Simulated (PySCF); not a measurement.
# C6H9NO2: a tour of settings, part 2 of 2

PySCF 2.14.0. Atoms count from 0.

**6. Shielding tensors: PBE0/IGLO-II in dichloromethane**

What the job is given:

```
{"job": {"kind": "nmr", "xc": "PBE0", "basis": "IGLO-II", "solvent": "dichloromethane", "pop": true}, "charge": 0, "multiplicity": 1}
C     -2.063700    -0.888837     0.284499
N     -1.145647     0.227259     0.247192
C     -1.556505     1.317950    -0.610971
C      0.196316    -0.111693     0.215823
C      0.858856    -1.249044     0.567844
C      2.251358    -0.971362     0.418100
C      2.327161     0.307384    -0.015286
O      3.389792     1.081161    -0.324225
O      1.087619     0.853568    -0.149979
H     -3.070421    -0.502872     0.436004
H     -2.047078    -1.481777    -0.639452
H     -1.808235    -1.534305     1.121977
H     -2.550964     1.643909    -0.307508
H     -0.862815     2.146471    -0.489572
H     -1.585725     1.031827    -1.670692
H      0.439282    -2.175109     0.898311
H      3.068592    -1.633902     0.606192
H      3.063355     1.945690    -0.599913
```

With the program's defaults for keys left out, this is: GIAO PBE0/IGLO-II NMR shielding, non-relativistic, IEF-PCM dichloromethane.

Log:

```text
coarse grid: 15336 points
cycle   1  E = -438.7368001466  dE =  1.740e+00  |g| = 7.575e-01  |ddm| = 3.475e+00
cycle   2  E = -438.6765648608  dE =  6.024e-02  |g| = 9.605e-01  |ddm| = 9.842e-01
cycle   3  E = -438.8430300249  dE = -1.665e-01  |g| = 9.013e-02  |ddm| = 5.655e-01
cycle   4  E = -438.8443767445  dE = -1.347e-03  |g| = 4.712e-02  |ddm| = 1.024e-01
cycle   5  E = -438.8448286489  dE = -4.519e-04  |g| = 1.468e-02  |ddm| = 4.316e-02
cycle   6  E = -438.8448700666  dE = -4.142e-05  |g| = 3.662e-03  |ddm| = 1.162e-02
cycle   7  E = -438.8448728402  dE = -2.774e-06  |g| = 6.651e-04  |ddm| = 2.761e-03
final grid: 149008 points
cycle   8  E = -438.8353170522  dE = -1.027e-04  |g| = 1.263e-02  |ddm| = 3.571e-02
cycle   9  E = -438.8352855982  dE =  3.145e-05  |g| = 1.810e-02  |ddm| = 1.708e-02
cycle  10  E = -438.8353454720  dE = -5.987e-05  |g| = 2.020e-03  |ddm| = 1.087e-02
cycle  11  E = -438.8353462923  dE = -8.203e-07  |g| = 4.154e-04  |ddm| = 1.515e-03
cycle  12  E = -438.8353463202  dE = -2.784e-08  |g| = 2.002e-04  |ddm| = 3.510e-04
cycle  13  E = -438.8353463278  dE = -7.685e-09  |g| = 2.978e-05  |ddm| = 1.324e-04
cycle  14  E = -438.8353463280  dE = -1.328e-10  |g| = 1.478e-05  |ddm| = 3.173e-05
converged SCF energy = -438.8353463280

GIAO shielding tensors (ppm)
atom      isotropic    diamagn.    paramagn.     s11        s22        s33       span
  0 C      149.260     244.391     -95.132    125.005    134.230    188.543     63.538
  1 N      201.387     319.287    -117.901    151.551    191.379    261.231    109.680
  2 C      149.914     244.457     -94.543    128.216    133.898    187.626     59.410
  3 C       34.656     255.640    -220.984    -35.924     56.653     83.238    119.161
  4 C      103.152     256.112    -152.960     44.830    101.277    163.349    118.519
  5 C      105.023     256.237    -151.214     51.063    100.516    163.489    112.427
  6 C       32.267     258.240    -225.973    -37.753     62.403     72.151    109.904
  7 O      243.367     385.190    -141.823    191.212    253.536    285.352     94.140
  8 O       75.418     404.182    -328.764      5.543     45.234    175.477    169.934
  9 H       29.401      30.325      -0.923     24.709     27.672     35.823     11.114
 10 H       29.700      30.534      -0.834     26.428     27.129     35.544      9.116
 11 H       29.116      31.017      -1.901     24.446     27.653     35.248     10.802
 12 H       29.451      30.640      -1.189     24.991     27.437     35.926     10.935
 13 H       28.512      31.412      -2.900     22.838     28.570     34.128     11.290
 14 H       29.579      30.725      -1.146     26.312     26.546     35.878      9.566
 15 H       26.938      33.107      -6.169     23.221     27.673     29.920      6.700
 16 H       26.843      30.543      -3.700     23.946     27.026     29.557      5.611
 17 H       27.301      30.754      -3.453     18.680     26.172     37.050     18.370
```

Run time: 34 s. Hardware: 1 thread of Arm Neoverse V2, shared host; peak memory 1.2 GiB.

In short: σ C6 32.3, C3 34.7, C4 103.2, C5 105.0, H16 26.84, H15 26.94 ppm.

**7. Run by run: NMR shifts**

Isotropic shieldings (ppm) of some atoms, chosen among heavy atoms and hydrogens apart, with basis size and wall time:

| run | C6 | C4 | C5 | H16 | H17 | O8 | O7 | functions | time |
| --- | --- | --- | --- | --- | --- | --- | --- | --- | --- |
| PBE0/pcSseg-1 | 28.5 | 98.2 | 100.7 | 26.44 | 27.75 | 72.6 | 236.5 | 198 | 25 s |
| PBE0/IGLO-II in dichloromethane | 32.3 | 103.2 | 105.0 | 26.84 | 27.30 | 75.4 | 243.4 | 252 | 34 s |

**8. Results**

This closing draws on all 2 parts.

```
                                                               quantity                                            value
¹³C shifts against TMS (PBE0/pcSseg-1, means over atoms taken as alike)               158.5, 154.1, 88.7, 86.2, 40.1 ppm
 ¹H shifts against TMS (PBE0/pcSseg-1, means over atoms taken as alike)                       5.28, 5.12, 3.97, 2.70 ppm
                                 ¹⁵N shifts against NH3 (PBE0/pcSseg-1)                                         65.6 ppm
                                 ¹⁷O shifts against H2O (PBE0/pcSseg-1)                                  263.5, 99.5 ppm
                                        lowest singlet (PBE0/def2-SVPD)                      4.28 eV (290 nm), f = 0.008
                               brightest single state of those computed                      state 3, 5.33 eV, f = 0.156
                                                         lowest triplet                                          3.60 eV
                       largest coupling of the table (LC-wPBE/pcSseg-1)                         ¹J(C,H) C5–H16, 164.4 Hz
                                           range of the shielding of O7                               236.5 to 243.4 ppm
                                          property runs in this session  5, of which 1 failed and 0 gave unsound results
```

What this shows: Single values in the summary come from the first sound run of each kind (PBE0/pcSseg-1; PBE0/def2-SVPD; LC-wPBE/pcSseg-1), which need not be the best level. At PBE0/pcSseg-1: The largest span, 166 ppm, is at O8, where the paramagnetic term is -335 ppm. NICS(1)zz of -18 ppm above the planar ring from C3 marks a diatropic (aromatic) ring current. The first singlet state (HOMO→LUMO 0.98) lies at 4.28 eV and is weak; of the 6 states computed, the strongest absorption comes from state 3 at 5.33 eV. The lowest triplet lies 0.68 eV below the lowest singlet (triplets in Tamm-Dancoff, singlets in full TDDFT). At PBE0/def2-SVPD, states above −ε(HOMO) (4.92 eV) lie where TDDFT describes them poorly and they hang on the basis; the brightest is among them. Of the pairs tabulated at LC-wPBE/pcSseg-1, C5–H16 couples most strongly (164.4 Hz; Fermi contact 162.8 Hz). Couplings across rotatable bonds belong to this one conformer; where others are populated, the observed values are averages. Across the 2 runs the shielding of O7 moves most, between 236.5 (PBE0/pcSseg-1) and 243.4 ppm (PBE0/IGLO-II in dichloromethane). Couplings from bases without tight functions are rough.
